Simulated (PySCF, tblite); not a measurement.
# C4H7Cl2N: a rotation path, then NMR shifts on frames, part 2 of 2

tblite 0.8.0 and PySCF 2.14.0. Atoms count from 0.

## Step 5: Shielding tensors: image 4, PBE0/pcSseg-1

The job: settings as JSON, then the geometry in Å.

```
{"job": {"kind": "nmr", "xc": "PBE0", "basis": "pcSseg-1", "pop": false}, "charge": 0, "multiplicity": 1}
C     -1.906000    -0.045000    -0.177200
C     -0.560500    -0.677200    -0.055400
N     -0.354700    -1.792700    -0.590400
C      0.477900     0.127900     0.717900
C      1.510200     0.723000    -0.243000
Cl     1.524000     2.503600    -0.152500
Cl     3.154900     0.121900     0.106100
H     -1.812900     0.942000    -0.626800
H     -2.345200     0.076000     0.811800
H     -2.553400    -0.668500    -0.785600
H      0.579700    -2.178200    -0.473800
H      0.984600    -0.528500     1.428400
H     -0.002500     0.929500     1.278400
H      1.303300     0.465700    -1.285000
```

Level: GIAO PBE0/pcSseg-1 NMR shielding, non-relativistic, gas phase.

What it wrote:

```text
coarse grid: 13000 points
cycle   1  E = -1131.0315321044  dE =  8.083e-01  |g| = 5.647e-01  |ddm| = 3.353e+00
cycle   2  E = -1130.9186100425  dE =  1.129e-01  |g| = 9.229e-01  |ddm| = 1.449e+00
cycle   3  E = -1131.1078429526  dE = -1.892e-01  |g| = 1.177e-01  |ddm| = 9.303e-01
cycle   4  E = -1131.1108286238  dE = -2.986e-03  |g| = 4.550e-02  |ddm| = 1.258e-01
cycle   5  E = -1131.1112429155  dE = -4.143e-04  |g| = 1.628e-02  |ddm| = 4.809e-02
cycle   6  E = -1131.1113038086  dE = -6.089e-05  |g| = 3.238e-03  |ddm| = 1.576e-02
cycle   7  E = -1131.1113061086  dE = -2.300e-06  |g| = 8.105e-04  |ddm| = 3.807e-03
final grid: 116920 points
cycle   8  E = -1131.1494158365  dE = -4.446e-05  |g| = 8.081e-03  |ddm| = 2.926e-02
cycle   9  E = -1131.1494106025  dE =  5.234e-06  |g| = 9.067e-03  |ddm| = 1.607e-02
cycle  10  E = -1131.1494304388  dE = -1.984e-05  |g| = 1.435e-03  |ddm| = 9.300e-03
cycle  11  E = -1131.1494308476  dE = -4.089e-07  |g| = 3.801e-04  |ddm| = 1.588e-03
cycle  12  E = -1131.1494308821  dE = -3.447e-08  |g| = 5.570e-05  |ddm| = 3.412e-04
cycle  13  E = -1131.1494308828  dE = -6.389e-10  |g| = 2.324e-05  |ddm| = 7.592e-05
converged SCF energy = -1131.1494308828

GIAO shielding tensors (ppm)
atom      isotropic    diamagn.    paramagn.     s11        s22        s33       span
  0 C      154.308     248.113     -93.805    130.963    144.075    187.886     56.923
  1 C        6.296     253.235    -246.939   -103.744     -7.343    129.974    233.718
  2 N      -83.306     322.205    -405.512   -377.001    -82.524    209.606    586.608
  3 C      126.238     248.997    -122.759    102.565    125.143    151.006     48.442
  4 C       99.312     242.868    -143.556     62.715    115.174    120.047     57.332
  5 Cl     615.388    1145.434    -530.045    283.549    571.097    991.519    707.970
  6 Cl     610.669    1145.456    -534.787    270.897    567.254    993.855    722.957
  7 H       29.428      29.302       0.126     25.897     30.290     32.097      6.200
  8 H       29.527      28.485       1.042     26.304     28.454     33.822      7.518
  9 H       29.548      28.374       1.173     25.991     27.314     35.338      9.346
 10 H       21.273      33.561     -12.288     12.061     23.664     28.093     16.032
 11 H       28.650      30.645      -1.995     25.527     28.901     31.523      5.996
 12 H       28.501      30.905      -2.403     25.459     28.033     32.012      6.553
 13 H       25.935      28.273      -2.339     22.465     25.915     29.424      6.958
```

Run time: 19 s. Hardware: 1 thread of Arm Neoverse V2, shared host; peak memory 0.8 GiB.

Key values: δ C1 180.6, C4 87.6, C3 60.7, C0 32.6, H10 10.44, H13 5.78 ppm.

## Step 6: Shielding tensors: image 6, PBE0/pcSseg-1

The job: settings as JSON, then the geometry in Å.

```
{"job": {"kind": "nmr", "xc": "PBE0", "basis": "pcSseg-1", "pop": false}, "charge": 0, "multiplicity": 1}
C     -1.899700    -0.127100    -0.221100
C     -0.531800    -0.694000    -0.026000
N     -0.269100    -1.833100    -0.477300
C      0.439200     0.219600     0.715800
C      1.474600     0.785600    -0.250600
Cl     1.955000     2.439700     0.224300
Cl     2.929400    -0.239700    -0.310400
H     -1.836100     0.834000    -0.728700
H     -2.370000     0.035600     0.747500
H     -2.505700    -0.812200    -0.805000
H      0.677400    -2.170600    -0.320500
H      0.946700    -0.336900     1.506800
H     -0.106100     1.046600     1.171200
H      1.095400     0.852000    -1.273000
```

With the program's defaults for keys left out, this is: GIAO PBE0/pcSseg-1 NMR shielding, non-relativistic, gas phase.

What it wrote:

```text
coarse grid: 13000 points
cycle   1  E = -1131.0344339659  dE =  8.116e-01  |g| = 5.637e-01  |ddm| = 3.363e+00
cycle   2  E = -1130.9211628855  dE =  1.133e-01  |g| = 9.231e-01  |ddm| = 1.448e+00
cycle   3  E = -1131.1107269115  dE = -1.896e-01  |g| = 1.180e-01  |ddm| = 9.295e-01
cycle   4  E = -1131.1137276988  dE = -3.001e-03  |g| = 4.539e-02  |ddm| = 1.256e-01
cycle   5  E = -1131.1141413664  dE = -4.137e-04  |g| = 1.615e-02  |ddm| = 4.821e-02
cycle   6  E = -1131.1142013166  dE = -5.995e-05  |g| = 3.220e-03  |ddm| = 1.568e-02
cycle   7  E = -1131.1142035822  dE = -2.266e-06  |g| = 8.217e-04  |ddm| = 3.827e-03
final grid: 116920 points
cycle   8  E = -1131.1525359578  dE = -4.540e-05  |g| = 8.075e-03  |ddm| = 2.813e-02
cycle   9  E = -1131.1525314314  dE =  4.526e-06  |g| = 8.871e-03  |ddm| = 1.568e-02
cycle  10  E = -1131.1525504920  dE = -1.906e-05  |g| = 1.424e-03  |ddm| = 9.105e-03
cycle  11  E = -1131.1525508979  dE = -4.059e-07  |g| = 3.727e-04  |ddm| = 1.628e-03
cycle  12  E = -1131.1525509310  dE = -3.306e-08  |g| = 5.920e-05  |ddm| = 3.377e-04
cycle  13  E = -1131.1525509317  dE = -6.671e-10  |g| = 2.600e-05  |ddm| = 8.827e-05
converged SCF energy = -1131.1525509317

GIAO shielding tensors (ppm)
atom      isotropic    diamagn.    paramagn.     s11        s22        s33       span
  0 C      154.390     248.492     -94.102    129.267    145.967    187.935     58.668
  1 C        9.895     252.820    -242.925    -97.851     -1.310    128.847    226.698
  2 N      -87.166     322.194    -409.360   -394.473    -86.118    219.092    613.565
  3 C      129.727     249.799    -120.071    111.201    127.297    150.685     39.484
  4 C      101.035     243.075    -142.039     60.450    116.715    125.941     65.491
  5 Cl     621.889    1145.088    -523.199    266.417    595.001   1004.248    737.831
  6 Cl     641.145    1146.025    -504.880    375.299    547.274   1000.862    625.563
  7 H       29.535      29.559      -0.024     26.119     30.002     32.483      6.364
  8 H       29.559      28.625       0.934     26.312     28.494     33.871      7.559
  9 H       29.582      28.490       1.092     26.010     27.324     35.413      9.404
 10 H       20.962      33.428     -12.465     11.609     22.680     28.598     16.989
 11 H       28.794      30.437      -1.642     26.815     28.404     31.165      4.350
 12 H       28.833      31.174      -2.340     24.491     28.777     33.231      8.740
 13 H       26.068      28.221      -2.154     22.620     25.999     29.584      6.964
```

Wall time 18 s (1 thread of Arm Neoverse V2, shared host); peak memory 0.8 GiB.

This run: δ C1 177.0, C4 85.9, C3 57.2, C0 32.5, H10 10.75, H13 5.65 ppm.

## Step 7: Nuclear shieldings: image 8, PBE0/pcSseg-1

The job: settings as JSON, then the geometry in Å.

```
{"job": {"kind": "nmr", "xc": "PBE0", "basis": "pcSseg-1", "pop": false}, "charge": 0, "multiplicity": 1}
C     -1.787500    -0.160500    -0.383200
C     -0.492100    -0.748100     0.074600
N     -0.270900    -1.965700    -0.117500
C      0.459000     0.229200     0.758000
C      1.331600     0.927000    -0.270100
Cl     2.308600     2.206900     0.504500
Cl     2.425600    -0.231200    -1.065900
H     -1.615300     0.748100    -0.956000
H     -2.396800     0.096700     0.482100
H     -2.325000    -0.882100    -0.990000
H      0.625900    -2.315500     0.211300
H      1.099100    -0.301300     1.466500
H     -0.111700     0.987800     1.296500
H      0.748800     1.408200    -1.057900
```

Level: GIAO PBE0/pcSseg-1 NMR shielding, non-relativistic, gas phase.

What it wrote:

```text
coarse grid: 13000 points
cycle   1  E = -1131.0361269957  dE =  8.187e-01  |g| = 5.657e-01  |ddm| = 3.365e+00
cycle   2  E = -1130.9141549965  dE =  1.220e-01  |g| = 9.444e-01  |ddm| = 1.490e+00
cycle   3  E = -1131.1132809275  dE = -1.991e-01  |g| = 1.230e-01  |ddm| = 9.670e-01
cycle   4  E = -1131.1165614787  dE = -3.281e-03  |g| = 4.598e-02  |ddm| = 1.277e-01
cycle   5  E = -1131.1169859745  dE = -4.245e-04  |g| = 1.605e-02  |ddm| = 4.820e-02
cycle   6  E = -1131.1170450294  dE = -5.905e-05  |g| = 3.338e-03  |ddm| = 1.550e-02
cycle   7  E = -1131.1170474553  dE = -2.426e-06  |g| = 8.627e-04  |ddm| = 3.977e-03
final grid: 116920 points
cycle   8  E = -1131.1556301674  dE = -4.699e-05  |g| = 8.512e-03  |ddm| = 2.984e-02
cycle   9  E = -1131.1556244177  dE =  5.750e-06  |g| = 9.516e-03  |ddm| = 1.651e-02
cycle  10  E = -1131.1556463948  dE = -2.198e-05  |g| = 1.547e-03  |ddm| = 9.684e-03
cycle  11  E = -1131.1556468789  dE = -4.840e-07  |g| = 3.977e-04  |ddm| = 1.783e-03
cycle  12  E = -1131.1556469146  dE = -3.577e-08  |g| = 1.022e-04  |ddm| = 3.931e-04
cycle  13  E = -1131.1556469162  dE = -1.592e-09  |g| = 5.433e-05  |ddm| = 1.324e-04
cycle  14  E = -1131.1556469169  dE = -6.553e-10  |g| = 9.578e-06  |ddm| = 4.696e-05
converged SCF energy = -1131.1556469169

GIAO shielding tensors (ppm)
atom      isotropic    diamagn.    paramagn.     s11        s22        s33       span
  0 C      157.859     248.569     -90.709    135.693    149.388    188.496     52.803
  1 C       13.813     252.696    -238.883    -94.434      6.776    129.095    223.529
  2 N     -101.061     321.280    -422.341   -419.188    -87.835    203.840    623.028
  3 C      127.893     250.044    -122.151    114.726    119.846    149.105     34.379
  4 C      101.983     243.625    -141.642     61.194    117.065    127.689     66.495
  5 Cl     649.425    1144.861    -495.436    339.619    590.549   1018.107    678.488
  6 Cl     667.283    1146.344    -479.062    425.555    586.750    989.543    563.988
  7 H       29.771      29.930      -0.160     25.918     30.792     32.603      6.685
  8 H       29.612      28.534       1.078     26.268     28.101     34.466      8.198
  9 H       29.542      28.574       0.968     25.988     27.252     35.387      9.398
 10 H       20.832      33.368     -12.536     10.636     23.334     28.524     17.888
 11 H       29.260      30.791      -1.531     26.644     29.080     32.055      5.411
 12 H       28.821      30.823      -2.003     25.165     28.918     32.378      7.213
 13 H       25.879      28.266      -2.388     22.052     25.280     30.304      8.252
```

Run time: 19 s. Hardware: 1 thread of Arm Neoverse V2, shared host; peak memory 0.8 GiB.

This run: δ C1 173.1, C4 84.9, C3 59.0, C0 29.1, H10 10.89, H13 5.84 ppm.

## Step 8: Comparing the runs: NMR shifts

Shifts (ppm) of some atoms, chosen among heavy atoms and hydrogens apart, with basis size and wall time:

```
  frame     C1    C3    H7   H11     N2  Cl6  Cl5  functions  time
image 0  178.3  56.8  2.67  2.52  350.1  305  277        168  14 s
image 2  180.5  60.3  2.43  2.76  351.7  331  309        168  14 s
image 4  180.6  60.7  2.29  3.07  351.0  339  334        168  19 s
image 6  177.0  57.2  2.18  2.92  354.9  309  328        168  18 s
image 8  173.1  59.0  1.95  2.46  368.8  282  300        168  19 s
```

## Step 9: Summary of results

This closing draws on all 2 parts.

| quantity | value |
| --- | --- |
| barrier | 0.108 eV (2.5 kcal/mol) at image 4 |
| end to end (GFN2-xTB) | 0.016 eV |
| 13C shifts against TMS (PBE0/pcSseg-1, image 0) | 178.3, 87.0, 56.8, 32.7 ppm |
| 1H shifts against TMS (PBE0/pcSseg-1, image 0) | 10.38, 5.72, 2.88, 2.67, 2.52, 2.16, 2.09 ppm |
| 15N shifts against NH3 (PBE0/pcSseg-1, image 0) | 350.1 ppm |
| 35Cl shifts against HCl (PBE0/pcSseg-1, image 0) | 305, 277 ppm |
| range of the shift of Cl5 | 277 to 334 ppm |

**Reading.** Along the band the dihedral turns by 106°, and the top (dihedral -119°) lies 2.5 kcal/mol above the start (GFN2-xTB, rough), so at room temperature this motion is fast. Ends this close can change order at a higher level. The top was not checked by a frequency run. C4 stands next to heavy halogen, whose spin-orbit shielding this run leaves out, so the computed shift lies too far downfield, most of all for carbon beside Br or I. Shifts at one fixed geometry are not the observed spectrum, which averages over the motion. In the first frame run (image 0): The widest tensor belongs to Cl6: span 689 ppm, with a paramagnetic part of -500 ppm. In ppm, Cl5 moves most: its shift spreads over 57 ppm, from 277 (image 0) to 334 (image 4).
